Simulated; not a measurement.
# ScAg: the cost of one run

Program: an electronic-structure code. Level of theory: DFT PBE, scalar-relativistic, plane waves, PAW. These are calculated values, not measurements.

1 further run of the same task is left out (it didn't finish). Runs told in other sessions of the task aren't counted.

### Step 1. Starting point

The structure is hexagonal, space group P-6m2 (No. 187). Conventional cell: a = 4.606 Å, b = 4.606 Å, c = 14.000 Å, α = 90.00°, β = 90.00°, γ = 120.00°. Around Sc (site symmetry -6m2) lie 3 Ag at 2.66 Å. Around Ag (site symmetry -6m2) lie 3 Sc at 2.66 Å.

Coordinates:

```
Sc Ag
1.0
     4.60607    0.00000    0.00000
    -2.30303    3.98897    0.00000
     0.00000    0.00000   14.00000
Sc Ag
1 1
Direct
  0.00000 0.00000 0.50000
  0.66667 0.33333 0.50000
```

The cell is invented: random sheet by layer group and Wyckoff sites. Its size is a rough estimate.

It is a sheet, periodic along a and b, with vacuum along c; volumes and pressures of the box carry no meaning, and space groups named for it are those of the box.

### Step 2. Probe: one point on a coarse mesh

input.yaml reads:

```yaml
crystal:
  lattice:
    - [4.606068, 0.0, 0.0]
    - [-2.303034, 3.988972, 0.0]
    - [0.0, 0.0, 14.0]
  atoms:
    - { symbol: Sc, position: [0.0, 0.0, 0.5] }
    - { symbol: Ag, position: [0.66666667, 0.33333333, 0.5] }
  periodic: [true, true, false]
basis:
  ecutwfc: 420
kpoints:
  mp_grid: { grid: [6, 6, 1] }
hamiltonian:
  xc: pbe
scf:
  occupations: { method: gaussian, width: 0.1 }
  lower_state_search: "off"
output:
  forces: true
  stress: true
  eigenvalues: true
```

Command:

```console
dft run input.yaml --threads 1 --pin off --max-ram 2560MiB --backend cpu --events-out ev --progress --plain --runs-dir out
```

What time and memory should one allow on 1 thread of Intel Xeon at 2.50GHz (Skylake/Cascade Lake), shared host?

About 14 s, with a peak of 0.51 GiB.
